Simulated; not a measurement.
# Y2ZnAs2, relaxed, part 2 of 2

The start is Y2ZnAs2, a borrowed structure type, volume estimated. Where does it settle when we relax cell and atoms, and what is it like there?

DFT, r2SCAN, no spin polarisation, plane waves, PAW. Relaxing cell and atoms.

**3. The log goes on: semilocal partner**

The log, continued:

```text
relax step   8: F+E_penalty+E_count = -41559.22248914 eV  Δ(F+E_penalty+E_count) = -2.229e-4 eV  max|allowed force component| = 8.944e-3 eV/Å  Δτ_max = 0.0035 Å  P = -0.002 GPa  Ω = 221.849 Å³  energy of the carried Pulay correction = +4.108e-3 eV  (6 SCF iters, dr2 threshold 6.20e-8 eV, accepted)
Initial wavefunctions: pseudopotential atomic-orbital guess (no wavefunctions were taken with the density)
iter 1 solved again at ethr=1.81e-7 eV; its pass at ethr=3.10e-3 eV (dr2=2.32e-4 eV) is discarded
SCF iter   1: F=—  HF=-41559.219231 eV  |F-HF|=—  |Δ(HF+E_count)|=         —  Δρ=1.28e-4  dr2=4.15e-6  dr2_τ=3.01e-5  ethr=1.81e-7  ⟨swp⟩=3.3  Hψ=8546  notcnv=0
preconditioner: auto → Kerker (q_TF=auto, 2.489 Å⁻¹)  [metal: Δε(μ)=0.008 eV  Ē_g=8.546 eV  σ=0.013 eV  W_gap=0.43  n_scr=60 (ndim 8)  ℏωp=18.7 eV  f_vac=0.000  D(μ)=15.02/eV (n_scr^D=166)]
SCF iter   2: F=—  HF=-41559.219229 eV  |F-HF|=—  |Δ(HF+E_count)|=   2.10e-6  S|Δr|=    0.00e0  Δρ=7.74e-5  dr2=3.08e-6  dr2_τ=1.61e-6  ethr=3.24e-9  ⟨swp⟩=2.0  Hψ=2541  notcnv=0
SCF iter   3: F=—  HF=-41559.219233 eV  |F-HF|=—  |Δ(HF+E_count)|=   3.28e-6  S|Δr|=    0.00e0  Δρ=2.14e-5  dr2=1.42e-7  dr2_τ=1.51e-7  ethr=2.40e-9  ⟨swp⟩=2.0  Hψ=1809  notcnv=0
SCF iter   4: F=—  HF=-41559.219233 eV  |F-HF|=—  |Δ(HF+E_count)|=   6.39e-8  S|Δr|=    0.00e0  Δρ=3.17e-6  dr2=2.89e-8  dr2_τ=8.80e-10  ethr=1.11e-10  ⟨swp⟩=2.0  Hψ=2541  notcnv=0
SCF iter   5: F=—  HF=-41559.219233 eV  |F-HF|=—  |Δ(HF+E_count)|=   2.65e-8  S|Δr|=    0.00e0  Δρ=2.08e-6  dr2=9.35e-9  dr2_τ=1.45e-10  ethr=2.26e-11  ⟨swp⟩=2.0  Hψ=2468  notcnv=0
SCF iter   6: F=—  HF=-41559.219233 eV  |F-HF|=—  |Δ(HF+E_count)|=   7.15e-9  S|Δr|=    0.00e0  Δρ=9.89e-7  dr2=2.46e-9  dr2_τ=1.58e-10  ethr=7.31e-12  ⟨swp⟩=2.0  Hψ=2469  notcnv=0
SCF iter   7: F=—  HF=-41559.219233 eV  |F-HF|=—  |Δ(HF+E_count)|=   1.81e-9  S|Δr|=    0.00e0  Δρ=4.72e-7  dr2=5.21e-10  dr2_τ=6.09e-12  ethr=1.92e-12  ⟨swp⟩=2.0  Hψ=2469  notcnv=0
SCF iter   8: F=-41559.219233 eV  HF=-41559.219233 eV  |F-HF|=5.09e-11  |Δ(HF+E_count)|=  3.35e-10  S|Δr|=    0.00e0  Δρ=1.69e-7  dr2=6.47e-11  dr2_τ=4.84e-12  ethr=1.00e-12  ⟨swp⟩=5.0  Hψ=6915  notcnv=0
SCF 9 converged in 8 iterations: F = -41559.219233 eV  dr2 = 6.47e-11
relax step   9: F+E_penalty+E_count = -41559.21923267 eV  Δ(F+E_penalty+E_count) = +3.256e-3 eV  max|allowed force component| = 9.007e-3 eV/Å  Δτ_max = 0.0000 Å  P = -0.010 GPa  Ω = 221.849 Å³  stress off target by 4.27e-2 GPa  SCF on the basis re-selected at this cell (its energy is not comparable with the rows above)  (8 SCF iters)
basis re-selected at this cell: Δ(F+E_penalty+E_count) = +3.256e-3 eV, ΔP = -0.008 GPa vs the last step (what re-selecting the basis moved, of the pressure what is left beyond the Pulay correction that the steps carried, after the strain that the cell walked since its last selection, with what the two solves' SCF thresholds leave and, on support functions, any second-order correction that the steps lacked; it is no measure of the basis error at this ecutwfc). This SCF's stress stands 4.27e-2 GPa from its target on what of the cell is left free (relax.cell.stress_tol is 5.00e-2 GPa) and its largest allowed force component is 9.01e-3 eV/Å (relax.f_tol is 3.00e-2 eV/Å): within both
SCF converged after 8 iterations
Stability not checked: this state was not tested for a lower state beside it, because cold or Methfessel-Paxton smearing, or corrected tetrahedra, fill the levels in a way that the test cannot read (fill_not_monotonic; see scf.lower_state_search)
Free energy (F): -41559.219233 eV
Harris-Foulkes:  -41559.219233 eV  (|F-HF|=5.09e-11)
Internal energy: -41559.218904 eV  (E = F + TS)
E sigma→0 (E₀):  -41559.219123 eV
Entropy (-TS):   -0.000328 eV (-0.033 meV/atom)
Fermi energy:    12.015656 eV
--- Per-component energies (eV) ---
  E_band       = -1246.540742
  E_kinetic    = 1903.123706
  E_local      = -13193.399220  (includes V_loc(G=0)·N_el)
  E_nonlocal   = -1254.450687
  E_hartree    = 6348.749895
  E_xc         = -1226.092246
  E_vxc        = -1345.410709  (∫ρ·V_xc dr)
  E_paw        = -22450.061852  (= ΣΔE_a)
  E_vpaw       = -126.251678  (= ΣTr[D̂ρ^β])
  E_aug_tail   = -0.000114  (compensation charges beyond the density's cutoff)
  E_vtau       = 72.348119  (kinetic-family band-sum trace: ∫τ·v_τ [+ j·A + Jᵃ·Aᵃ] dr)
  E_ewald      = -11680.277706
  E_core_change = -6.810682  (= ΣΔE_core)
  E_smearing   = -0.000328  (= −TS)
  E_closure    = -0.000000  (closes the sum)
  Σ components = -41559.219233   (vs F -41559.219233, Δ=0.00e0)
--- Forces (eV/Å), atoms counted from 1 ---
  atom   1  Y     -0.00041454     0.00287119    -0.00000000
  atom   2  Y      0.00041454    -0.00287119     0.00000000
  atom   3  Y     -0.00041454    -0.00287119     0.00000000
  atom   4  Y      0.00041454     0.00287119    -0.00000000
  atom   5  As    -0.00900651    -0.00080904     0.00000000
  atom   6  As     0.00900651     0.00080904    -0.00000000
  atom   7  As    -0.00900651     0.00080904    -0.00000000
  atom   8  As     0.00900651    -0.00080904     0.00000000
  atom   9  Zn    -0.00000000     0.00000000    -0.00000000
  atom  10  Zn     0.00000000     0.00000000     0.00000000
  max |Σ_I F_I| component: 1.73e-18 eV/Å
--- Stress (GPa, compression-positive) ---
        0.031287       0.000000      -0.000000
        0.000000      -0.042653       0.000000
       -0.000000       0.000000      -0.019556
  P = ⅓ Tr σ = -0.0103 GPa (-0.103 kbar)
--- Band table (eV; the first three rows and the last of 18) ---
  k-point 0: bands = ["-32.9274", "-32.9109", "-32.9102", "-32.9099", "-24.6853", "-24.6852", "-24.6848", "-24.6842", "-24.6769", "-24.6767", "-24.6763", "-24.6757", "-24.6603", "-24.6601", "-24.6593", "-24.6592", "-24.6167", "-24.6165", "-24.6164", "-24.6158", "-24.6109", "-24.6107", "-24.6100", "-24.6097", "-12.3868", "-12.3782", "-12.3771", "-12.3143", "-12.3103", "-12.3011", "-12.2976", "-12.2972", "-12.2823", "-12.2623", "-12.2224", "-12.2159", "-1.2540", "-0.1581", "0.0053", "0.0056", "2.8475", "3.1265", "3.1450", "3.1801", "3.2005", "3.2828", "3.3137", "3.3293", "3.3600", "3.3704", "5.4641", "6.3183", "7.2651", "7.6936", "7.9854", "8.0011", "8.1343", "8.8577", "9.4648", "10.2420", "10.4377", "10.4415", "10.5850", "11.4888", "11.5898", "12.0425", "12.1996", "12.4577", "12.7222", "13.3298", "13.4352", "14.0677", "14.1526", "14.3172", "14.3924", "14.6884", "14.8656"]
  k-point 1: bands = ["-32.9251", "-32.9141", "-32.9097", "-32.9092", "-24.6853", "-24.6852", "-24.6847", "-24.6844", "-24.6769", "-24.6765", "-24.6763", "-24.6758", "-24.6604", "-24.6602", "-24.6597", "-24.6596", "-24.6167", "-24.6165", "-24.6164", "-24.6160", "-24.6108", "-24.6106", "-24.6102", "-24.6098", "-12.3816", "-12.3791", "-12.3682", "-12.3436", "-12.3198", "-12.3139", "-12.2969", "-12.2740", "-12.2709", "-12.2497", "-12.2328", "-12.2242", "-1.0378", "-0.0988", "-0.0230", "0.0266", "2.8476", "3.1195", "3.1286", "3.1633", "3.1802", "3.2829", "3.3128", "3.3306", "3.3639", "3.3726", "5.3917", "6.3526", "6.9125", "7.4942", "7.8742", "8.0270", "8.4637", "8.5362", "8.9618", "9.1805", "9.7932", "9.8540", "11.3484", "11.7482", "11.8257", "12.0097", "12.5207", "12.9211", "13.2575", "13.6611", "13.8684", "14.1662", "14.4853", "14.6653", "14.7160", "15.1740", "15.3366"]
  k-point 2: bands = ["-32.9200", "-32.9193", "-32.9093", "-32.9093", "-24.6853", "-24.6850", "-24.6848", "-24.6845", "-24.6768", "-24.6765", "-24.6761", "-24.6761", "-24.6603", "-24.6602", "-24.6602", "-24.6600", "-24.6167", "-24.6165", "-24.6163", "-24.6163", "-24.6106", "-24.6104", "-24.6103", "-24.6100", "-12.3782", "-12.3739", "-12.3509", "-12.3461", "-12.3444", "-12.3400", "-12.2828", "-12.2798", "-12.2490", "-12.2436", "-12.2427", "-12.2323", "-0.7273", "-0.1871", "0.0229", "0.0268", "2.8564", "3.0445", "3.1308", "3.1683", "3.1804", "3.2830", "3.3118", "3.3319", "3.3680", "3.3762", "5.3835", "6.3910", "6.6530", "7.2231", "7.9001", "8.0607", "8.1644", "8.2350", "8.5389", "9.1578", "9.1758", "9.4163", "11.5530", "11.7256", "12.4751", "12.8998", "13.1757", "13.3479", "13.4114", "13.6609", "14.0769", "14.1971", "14.6053", "14.8197", "14.9874", "15.1135", "15.1223"]
  k-point 17: bands = ["-32.9186", "-32.9179", "-32.9110", "-32.9104", "-24.6856", "-24.6853", "-24.6851", "-24.6848", "-24.6764", "-24.6764", "-24.6763", "-24.6762", "-24.6603", "-24.6601", "-24.6594", "-24.6592", "-24.6170", "-24.6167", "-24.6167", "-24.6165", "-24.6104", "-24.6104", "-24.6103", "-24.6103", "-12.3825", "-12.3775", "-12.3749", "-12.3636", "-12.3326", "-12.3157", "-12.2923", "-12.2700", "-12.2536", "-12.2443", "-12.2311", "-12.2284", "-0.5691", "-0.3021", "-0.0298", "0.0366", "3.1120", "3.1403", "3.1557", "3.1623", "3.1954", "3.2021", "3.2317", "3.2363", "3.3030", "3.3444", "5.4995", "5.7890", "6.8396", "7.5699", "7.9253", "8.0586", "8.4777", "8.5724", "8.6026", "8.6938", "9.2874", "9.3026", "10.9471", "12.3847", "12.5888", "12.7318", "13.1478", "13.2109", "13.5950", "13.5951", "13.7832", "14.0166", "14.2048", "14.4026", "14.5300", "14.6787", "14.7975"]
--- Relaxed structure (8 steps of the walk, 8 accepted, 1 SCFs on fresh bases) ---
  F+E_penalty+E_count = -41559.21923267 eV   max|allowed force component| = 9.007e-3 eV/Å   (the final SCF, on the basis selected at the relaxed cell)
  cell:  # Å, volume = 221.8493 Å³
    - [0.0, 4.598600673515011e-7, 5.901038431065362]
    - [6.274152885870962, -2.996018602955033, 2.9505194490084397]
    - [6.274152885870962, 2.996018602955033, -2.9505194490084397]
  atoms:
    - { symbol: Y, position: [0.28596267726767877, 0.06504540470599134, 0.6369707592413488] }
    - { symbol: Y, position: [0.7140373227323211, 0.9349545952940086, 0.3630292407586513] }
    - { symbol: Y, position: [0.21403732273232134, 0.6369707592413487, 0.06504540470599136] }
    - { symbol: Y, position: [0.7859626772676787, 0.36302924075865123, 0.9349545952940086] }
    - { symbol: As, position: [0.26170211743843774, 0.8616958604306121, 0.3851000953074875] }
    - { symbol: As, position: [0.7382978825615625, 0.13830413956938775, 0.6148999046925122] }
    - { symbol: As, position: [0.23829788256156229, 0.38510009530748757, 0.8616958604306121] }
    - { symbol: As, position: [0.7617021174384376, 0.6148999046925123, 0.13830413956938778] }
    - { symbol: Zn, position: [0.25, 0.49999999999999994, 0.4999999999999999] }
    - { symbol: Zn, position: [0.75, 0.49999999999999994, 0.49999999999999994] }
--- Löwdin populations: 10 sites ---
  site symbol       q [e]
     0      Y     10.6654
     1      Y     10.6654
     2      Y     10.6654
     3      Y     10.6654
     4     As     15.7625
     5     As     15.7625
     6     As     15.7625
     7     As     15.7625
     8     Zn     10.7902
     9     Zn     10.7902
  spilling = 0.005533 (of n_electrons = 128.000000)
--- Bader charges: 10 sites ---
  site symbol  charge [e]  shift [e]
     0      Y      1.6296     0.0000
     1      Y      1.6296     0.0000
     2      Y      1.6296     0.0000
     3      Y      1.6296     0.0000
     4     As     -1.6612     0.0016
     5     As     -1.6612     0.0016
     6     As     -1.6612     0.0016
     7     As     -1.6612     0.0016
     8     Zn      0.0633     0.0032
     9     Zn      0.0632     0.0032
  estimated error of the sums over rays = 7.2e-4 e
```

It took 6 min on 2 threads of Arm Neoverse V1, shared host; peak memory 1.6 GiB.

The steps of the relaxation:

| step | energy from step 1 (eV/cell) | largest force component (eV/Å) | pressure (GPa) | volume (Å³) |
| --- | --- | --- | --- | --- |
| 1 | 0.0000 | 1.5659 | -4.36 | 244.67 |
| 2 | -1.6067 | 0.4938 | 1.41 | 218.32 |
| 3 | -1.8214 | 0.1863 | 0.35 | 220.44 |
| 4 | -1.8566 | 0.0579 | 0.45 | 220.60 |
| 5 | -1.8606 | 0.0222 | -0.10 | 222.04 |
| 6 | -1.8615 | 0.0231 | -0.03 | 221.90 |
| 7 | -1.8616 | 0.0131 | 0.08 | 221.63 |
| 8 | -1.8619 | 0.0089 | 0.00 | 221.85 |
| 9 | -1.8586 | 0.0090 | -0.01 | 221.85 |

Step 1 is the start. Step 9 repeats the geometry before on a plane-wave basis chosen anew for that cell, so the energy can jump there without any move; the table keeps such jumps.

| input's cell | before | after | change |
| --- | --- | --- | --- |
| a (Å) | 6.102 | 5.901 | -3.3 % |
| b (Å) | 7.659 | 7.553 | -1.4 % |
| c (Å) | 7.659 | 7.553 | -1.4 % |
| α (°) | 70.63 | 67.66 | -2.97° |
| β (°) | 113.48 | 112.99 | -0.48° |
| γ (°) | 66.52 | 67.01 | +0.48° |
| volume (Å³/atom) | 24.47 | 22.18 | -9.3 % |

The largest move, 0.29 Å, apart from the change of the cell, is shared by several atoms, As6 among them.

**4. States by energy**

Counts of states in windows (eV from the Fermi level; tetrahedra), total and projected:

| from | to | total | As p | Y d | Zn d |
| --- | --- | --- | --- | --- | --- |
| -7.0 | -6.0 | 3.48 | 1.53 | 0.52 | 0.11 |
| -6.0 | -5.0 | 1.78 | 1.04 | 0.27 | 0.04 |
| -5.0 | -4.0 | 4.30 | 2.89 | 0.71 | 0.06 |
| -4.0 | -3.0 | 9.36 | 6.40 | 2.23 | 0.16 |
| -3.0 | -2.0 | 4.96 | 3.48 | 1.24 | 0.06 |
| -2.0 | -1.0 | 0.66 | 0.20 | 0.38 | 0.00 |
| -1.0 | 0.0 | 3.32 | 0.37 | 2.39 | 0.01 |
| 0.0 | 1.0 | 5.51 | 0.49 | 3.83 | 0.02 |
| 1.0 | 2.0 | 7.55 | 0.45 | 5.17 | 0.03 |

The bands computed are complete only to about 2.8 eV above the Fermi level.

**5. How the electrons are shared**

By element, from the tables in the log (a charge is positive for electrons lost): Löwdin charges also hold the electrons that the projection spills.

| element | atoms | Bader charge (e) | Bader volume (Å³) | Löwdin charge (e) |
| --- | --- | --- | --- | --- |
| Y | 4 | +1.63 | 16.9 | +0.33 |
| As | 4 | -1.66 | 31.4 | -0.76 |
| Zn | 2 | +0.06 | 14.4 | +1.21 |

Löwdin charges rest on a small set of atomic orbitals that misses 0.6 % of the electrons, so they need not add up to the cell's charge and can differ from Bader's even in sign.

**6. Real-space fields**

Maps in the plane spanned by b and c at height 0.250 along a (axes of the input's cell), one cell: b runs left to right (23 points from zero), c bottom to top (23 points), 68° apart. These are the smooth PAW fields, not the true ones near the nuclei.

Valence density. Ten steps from '0' (0.03 e/Å³) to '9' (31.80 e/Å³), finer at the low end (step k begins (100^(k/10) - 1)/99 of the way up):
```
00000123432111222100000
00000125874210000000000
00000125997310000000000
00000013687311000000000
11000011344311000000000
23210001122210000000001
44431000111110000000002
45553100011110000000002
45554200112211000000002
24554200124642100011001
12343100126994111111111
11121100014996211233321
10000000012464211247742
11000000001122111248973
21000000000011101136984
21000000000000000113553
11000000000000000011222
10000000000112210000111
00000000000134431000000
00000000000245553100000
00000000000135554200000
00000011110124555310000
00000112211112444210000
```

ELF. Ten even steps from '0' (0.00) to '9' (0.86):
```
00157887667721588410110
00147874226872112101111
00026875133787310011111
00004776312688521122110
22101477655778532222101
89830146667777421221014
99994014566765311121028
98799202333333211232118
98589612221122223455315
79999712220002235788721
17999512220000236778872
21465101320000137776787
73110001222000136752367
77310001222222236651226
78632111122322235663126
88643211111122224676547
88643221100011101477778
87532222100157620147888
76422233200599994014677
43212344311699899300245
11124566631499579810011
00136788873179889920000
00147888777217999820000
```

Atoms within 0.2 Å of the plane, in fractions of b and c: Y at (0.07, 0.64), Y at (0.64, 0.07), As at (0.86, 0.39), As at (0.39, 0.86), Zn at (0.50, 0.50).

Scans along the contacts give these minima of the density:

| contact | length (Å) | minimum at (fraction) | density (e/Å³) | ELF |
| --- | --- | --- | --- | --- |
| As5–Zn9 | 2.572 | 0.55 | 0.347 | 0.36 |
| Y1–As5 | 2.860 | 0.47 | 0.235 | 0.18 |
| Y1–Zn9 | 2.934 | 0.50 | 0.164 | 0.15 |
| Zn9–Zn10 | 2.950 | 0.50 | 0.174 | 0.23 |

**7. Outcome**

This closing draws on all 2 parts.

| quantity | value |
| --- | --- |
| moves | 7 |
| energy gained | 186.2 meV/atom |
| largest move | 0.29 Å (As) |
| space group (0.01 Å), before / after | Ibam / Ibam |
| cell | a = 5.901 Å, b = 7.553 Å, c = 7.553 Å, α = 67.66°, β = 112.99°, γ = 67.01° |
| volume | 22.18 Å³/atom (-9.3 %) |
| pressure at the end | -0.01 GPa |
| character | metal |
| density of states, mean within 0.25 eV of the Fermi level | 4.5 per eV per cell |
| Bader charges | Y +1.63, As -1.66, Zn +0.06 e |

In words: The volume shrank by 9.3 %, and the largest move of an atom is 0.29 Å apart from the change of the cell; the energy fell by 186.2 meV per atom. The run held to 8 symmetry operations, so a lower structure without them is not ruled out. Bands cross the Fermi level: a metal; within 0.25 eV of the Fermi level the density of states averages 4.5 per eV per cell, mostly Y d (71 %). By Bader's partition Y gives up most (+1.63 e) and As takes most (-1.66 e).

Caveats: the k mesh is coarse for a cell without a gap.
